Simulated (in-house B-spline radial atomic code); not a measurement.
# Nb³⁸⁺: excited configurations

How much energy does it take to promote electrons of Nb³⁸⁺ to other shells? Each configuration is solved by itself and compared with the reference.

Method: Dirac-Hartree-Fock, average of configuration, Fermi nucleus, basis-set limit. Code: in-house B-spline radial atomic code version 1.

### 1 Starting point

* element: niobium (Z = 41)
* charge: +38
* electrons: 3
* configuration: [He] 2s1
* Hamiltonian: Dirac-Coulomb
* nucleus: Fermi, rms radius 4.324 fm

Outer shells as boxes (Hund's rule):

[He] 2s1
```
[He] core
2s [↑ ]
```

The boxes draw the filling by Hund's rule, which heavy ions in jj coupling don't follow; these runs average over all states of the configuration.

The run's settings:

```ini
Z = 41
electrons = 3.0
configuration = [He] 2s1
hamiltonian = dirac
method = hf
spin_polarised = False
nucleus = fermi
rms_radius = 4.324
mass_number = 93
atomic_mass = 92.90637317
speed_of_light = 137.035999084
```

From the earlier run of the reference: total energy -1893.529324 hartree. Levels, eight at most:

| orbital | occupation | energy (eV) | <r> (bohr) |
| --- | --- | --- | --- |
| 1s1/2 | 2 | -22466.1 | 0.03583 |
| 2s1/2 | 1 | -5430.59 | 0.1461 |

### 2 Configuration [He] 3d1

Settings: those of step 1 with these lines changed.

```diff
@@ -2,3 +2,3 @@
 electrons = 3.0
-configuration = [He] 2s1
+configuration = [He] 3d1
 hamiltonian = dirac
```

Results of the run (chosen fields of its result record, rounded):

```text
{
  "status": "converged",
  "iterations": 6,
  "energy [hartree]": {"total": -1778.81822544, "kinetic": 1860.08999765, "nuclear": -3673.9149557, "coulomb": 61.2935321738, "exact_exchange": -26.2867995621},
  "breit [hartree]": {"gaunt": 0.9226523, "retardation": -0.0002817642, "frequency_dependence": 6.553294e-05},
  "qed [hartree]": {"self_energy": 1.445632, "uehling": -0.1665836, "wichmann_kroll": 0.002400583},
  "recoil [hartree]": 0.0105033,
  "total_with_corrections [hartree]": -1776.60383662,
  "orbitals [hartree, bohr; first row names the columns]": [
    ["name", "occ", "eps", "<r>"],
    ["1s1/2", 2.0, -829.47628, 0.035812],
    ["3d3/2", 0.4, -85.090841, 0.26625],
    ["3d5/2", 0.6, -84.704313, 0.26811]
  ],
  "sum_r [bohr^k]": {"-1": 89.6087, "1": 0.3389925, "2": 0.08523344},
  "energy_minus_base [hartree]": 114.711099,
  "energy_minus_base_with_corrections [hartree]": 114.538976
}
```

It took 0.16 s on 1 thread, shared host.

energy_minus_base is the energy less that of the reference run.

### 3 Run with [He] 6s1

Settings: those of step 2 with these lines changed.

```diff
@@ -2,3 +2,3 @@
 electrons = 3.0
-configuration = [He] 3d1
+configuration = [He] 6s1
 hamiltonian = dirac
```

Main fields:

```text
{
  "status": "converged",
  "iterations": 6,
  "energy [hartree]": {"total": -1715.49268103, "kinetic": 1796.63459804, "nuclear": -3540.48871283, "coulomb": 54.6684840798, "exact_exchange": -26.3070503195},
  "breit [hartree]": {"gaunt": 0.9246759, "retardation": -0.0004372548, "frequency_dependence": 2.196001e-05},
  "qed [hartree]": {"self_energy": 1.448987, "uehling": -0.1669579, "wichmann_kroll": 0.002405931},
  "recoil [hartree]": 0.01012939,
  "total_with_corrections [hartree]": -1713.27385556,
  "orbitals [hartree, bohr; first row names the columns]": [
    ["name", "occ", "eps", "<r>"],
    ["1s1/2", 2.0, -832.79893, 0.035811],
    ["6s1/2", 1.0, -21.533378, 1.3577]
  ],
  "sum_r [bohr^k]": {"-1": 86.3544, "1": 1.429275, "2": 2.063911},
  "energy_minus_base [hartree]": 178.036643,
  "energy_minus_base_with_corrections [hartree]": 177.868957
}
```

It took 0.09 s on 1 thread, shared host.

### 4 Configuration [He] 4f1

Settings: those of step 3 with these lines changed.

```diff
@@ -2,3 +2,3 @@
 electrons = 3.0
-configuration = [He] 6s1
+configuration = [He] 4f1
 hamiltonian = dirac
```

Main fields:

```text
{
  "status": "converged",
  "iterations": 6,
  "energy [hartree]": {"total": -1741.585554, "kinetic": 1822.35222961, "nuclear": -3595.11187402, "coulomb": 57.4537939943, "exact_exchange": -26.2797035808},
  "breit [hartree]": {"gaunt": 0.9213387, "retardation": -1.872332e-06, "frequency_dependence": 3.252639e-07},
  "qed [hartree]": {"self_energy": 1.445407, "uehling": -0.1665881, "wichmann_kroll": 0.002400645},
  "recoil [hartree]": 0.01028346,
  "total_with_corrections [hartree]": -1739.37271336,
  "orbitals [hartree, bohr; first row names the columns]": [
    ["name", "occ", "eps", "<r>"],
    ["1s1/2", 2.0, -831.39261, 0.035811],
    ["4f5/2", 0.42857, -47.672382, 0.45923],
    ["4f7/2", 0.57143, -47.591652, 0.4605]
  ],
  "sum_r [bohr^k]": {"-1": 87.68667, "1": 0.531575, "2": 0.2386083},
  "energy_minus_base [hartree]": 151.94377,
  "energy_minus_base_with_corrections [hartree]": 151.7701
}
```

Wall time 0.17 s (1 thread, shared host).

### 5 Run with [He] 6p1

Settings: those of step 4 with these lines changed.

```diff
@@ -2,3 +2,3 @@
 electrons = 3.0
-configuration = [He] 4f1
+configuration = [He] 6p1
 hamiltonian = dirac
```

Main fields:

```text
{
  "status": "converged",
  "iterations": 6,
  "energy [hartree]": {"total": -1715.28624885, "kinetic": 1796.19099227, "nuclear": -3539.91748333, "coulomb": 54.7393969093, "exact_exchange": -26.299154699},
  "breit [hartree]": {"gaunt": 0.9259079, "retardation": -0.001082282, "frequency_dependence": -7.924672e-05},
  "qed [hartree]": {"self_energy": 1.445561, "uehling": -0.1665859, "wichmann_kroll": 0.002400633},
  "recoil [hartree]": 0.01010906,
  "total_with_corrections [hartree]": -1713.07001746,
  "orbitals [hartree, bohr; first row names the columns]": [
    ["name", "occ", "eps", "<r>"],
    ["1s1/2", 2.0, -832.75953, 0.035812],
    ["6p1/2", 0.33333, -21.431351, 1.3384],
    ["6p3/2", 0.66667, -21.274745, 1.3485]
  ],
  "sum_r [bohr^k]": {"-1": 86.34046, "1": 1.416769, "2": 2.033608},
  "energy_minus_base [hartree]": 178.243075,
  "energy_minus_base_with_corrections [hartree]": 178.072796
}
```

Run time: 0.18 s. Hardware: 1 thread, shared host.

### 6 [He] 4s1

Settings: those of step 5 with these lines changed.

```diff
@@ -2,3 +2,3 @@
 electrons = 3.0
-configuration = [He] 6p1
+configuration = [He] 4s1
 hamiltonian = dirac
```

Main fields:

```text
{
  "status": "converged",
  "iterations": 6,
  "energy [hartree]": {"total": -1742.81879455, "kinetic": 1825.19802668, "nuclear": -3598.86424447, "coulomb": 57.2230300567, "exact_exchange": -26.3756068139},
  "breit [hartree]": {"gaunt": 0.932818, "retardation": -0.001477838, "frequency_dependence": 7.170927e-05},
  "qed [hartree]": {"self_energy": 1.457639, "uehling": -0.1678487, "wichmann_kroll": 0.002418671},
  "recoil [hartree]": 0.01029074,
  "total_with_corrections [hartree]": -1740.5848828,
  "orbitals [hartree, bohr; first row names the columns]": [
    ["name", "occ", "eps", "<r>"],
    ["1s1/2", 2.0, -831.55594, 0.035813],
    ["4s1/2", 1.0, -48.859495, 0.598]
  ],
  "sum_r [bohr^k]": {"-1": 87.7782, "1": 0.6696243, "2": 0.406237},
  "energy_minus_base [hartree]": 150.71053,
  "energy_minus_base_with_corrections [hartree]": 150.55793
}
```

Run time: 0.08 s. Hardware: 1 thread, shared host.

### 7 The excitation energies

| net move | configuration | energy above the reference (eV) | with Breit, QED, recoil (eV) | largest <r> (bohr) |
| --- | --- | --- | --- | --- |
| 2s → 3d | [He] 3d1 | 3121.45 | 3116.76 | 0.268 |
| 2s → 4s | [He] 4s1 | 4101.04 | 4096.89 | 0.598 |
| 2s → 4f | [He] 4f1 | 4134.60 | 4129.87 | 0.460 |
| 2s → 6s | [He] 6s1 | 4844.62 | 4840.06 | 1.36 |
| 2s → 6p | [He] 6p1 | 4850.24 | 4845.61 | 1.35 |

Quantum defects of the promoted electron, δ = n − ζ/√(−2ε) with ζ = 39 and ε its orbital energy in hartree:

| promotion | δ |
| --- | --- |
| 2s → 3d | 0.006 |
| 2s → 4s | 0.055 |
| 2s → 4f | 0.004 |
| 2s → 6s | 0.057 |
| 2s → 6p | 0.028 |

What this shows: At the bottom stands 2s → 3d (3121.45 eV), at the top 2s → 6p (4850.24 eV). Of those tabulated, the defect is largest for 6s (0.06) and least for 4f (0.00); at this charge much of the defect is relativistic. These are averages over configurations, without correlation, not spectroscopic levels.
